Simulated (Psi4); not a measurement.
**UPBE/def2-SVP (density fitting, sweep point 5) run of C2H5Si2 (SMILES [SiH2]C#C[SiH3])**

Aim: a single-point energy of C2H5Si2. 

Program for the calculation: Psi4 1.11.

8 further runs of the same task are left out: 1 that didn't finish, 7 set aside as unsound or not needed.

## (1) The structure to begin with

The species is C2H5Si2 (9 atoms), meant as a doublet with charge 0. SMILES: `[SiH2]C#C[SiH3]`. The coordinates come from a PBE0-D4/def2-TZVP relaxation.

Bond lengths: Si1–C2 1.802 Å, C2–C3 1.219 Å, C3–Si4 1.824 Å, Si1–H5 1.483 Å, Si1–H6 1.483 Å, Si4–H7 1.483 Å, Si4–H8 1.483 Å, Si4–H9 1.483 Å. Some angles: Si1–C2–C3 174.7°, C2–C3–Si4 179.2°, C2–Si1–H5 111.6°, C2–Si1–H6 111.6°, C3–Si4–H7 109.4°, C3–Si4–H8 109.1°, C3–Si4–H9 109.1°, H5–Si1–H6 112.7°, H7–Si4–H8 109.7°, H7–Si4–H9 109.7°.

## (2) A single-point energy at UPBE/def2-SVP (density fitting, sweep point 5)

Input file calc.inp:

```
memory 1600 mb

molecule {
  0 2
  Si    -0.083300     2.376400    -1.321900
  C     -0.023100     0.801400    -0.449000
  C      0.126900    -0.244300     0.159700
  Si     0.325700    -1.814500     1.066500
  H     -0.415500     2.194400    -2.755900
  H     -0.980900     3.343200    -0.644000
  H     -0.967800    -2.540700     1.082700
  H      1.354200    -2.640400     0.388100
  H      0.752400    -1.521900     2.456600
  symmetry c1
}

set {
  basis                     def2-SVP
  reference                 uks
  scf_type                  df
  orbital_optimizer_package ooo
}

result, w = energy('pbe', return_wfn=True)
```

On the command line:

```bash
$ psi4 -n 1 calc.inp calc.out
```

calc.out:

```text
[...]
  Running in c1 symmetry.
[...]
  Nuclear repulsion =  158.480323119532102
[...]
  Multiplicity = 2
[...]
  Nalpha       = 23
  Nbeta        = 22
[...]
    Number of basis functions: 89
[...]
   @DF-UKS iter   1:  -657.02622736319756   -6.57026e+02   8.46984e-03 ADIIS+DIIS
[...]
   @DF-UKS iter  12:  -657.44067314130120   -5.39895e-08   8.86089e-07 Converged
[...]
   @S^2 Observed:                7.542788253E-01
[...]
    Orbital Energies [Eh]
    ---------------------
    Alpha Occupied:
       1A    -65.421463     2A    -65.416638     3A     -9.900499
       4A     -9.898588     5A     -5.076239     6A     -5.071154
       7A     -3.493666     8A     -3.489811     9A     -3.488766
      10A     -3.486187    11A     -3.484828    12A     -3.484807
      13A     -0.674721    14A     -0.536028    15A     -0.499297
      16A     -0.386631    17A     -0.346767    18A     -0.335714
      19A     -0.328005    20A     -0.324263    21A     -0.275273
      22A     -0.258151    23A     -0.188368
    Alpha Virtual:
      24A     -0.057224    25A     -0.040712    26A      0.014545
[...]
  @DF-UKS Final Energy:  -657.44067314130461
   => Energetics <=
    Nuclear Repulsion Energy =            158.4803231195321018
    One-Electron Energy =               -1222.0072176915550699
    Two-Electron Energy =                 460.0785831990849601
    DFT Exchange-Correlation Energy =     -53.9923617683667061
    Empirical Dispersion Energy =           0.0000000000000000
    VV10 Nonlocal Energy =                  0.0000000000000000
    Total Energy =                       -657.4406731413046145
[...]
 Multipole Moments:
 ------------------------------------------------------------------------------------
     Multipole            Electronic (a.u.)      Nuclear  (a.u.)        Total (a.u.)
 ------------------------------------------------------------------------------------
 L = 1.  Multiply by 2.5417464519 to convert [e a0] to [Debye]
 Dipole X            :          0.6909136           -0.6685736            0.0223399
 Dipole Y            :          2.2427029           -2.2620497           -0.0193468
 Dipole Z            :         -1.0339723            1.0503223            0.0163500
 Magnitude           :                                                    0.0337742
[...]
```

It took 7.8 s on 1 thread of Intel Xeon 6975P-C (Granite Rapids), shared host; peak memory 0.59 GiB.

## (3) What came out

At UPBE/def2-SVP (density fitting, sweep point 5):

| quantity | value |
| --- | --- |
| total energy | -657.44067 Eh |
| dipole moment | 0.09 D |
| HOMO energy (highest over α and β) | -5.13 eV |
| LUMO energy (lowest over α and β) | -3.64 eV |
| ⟨S²⟩ | 0.754 |
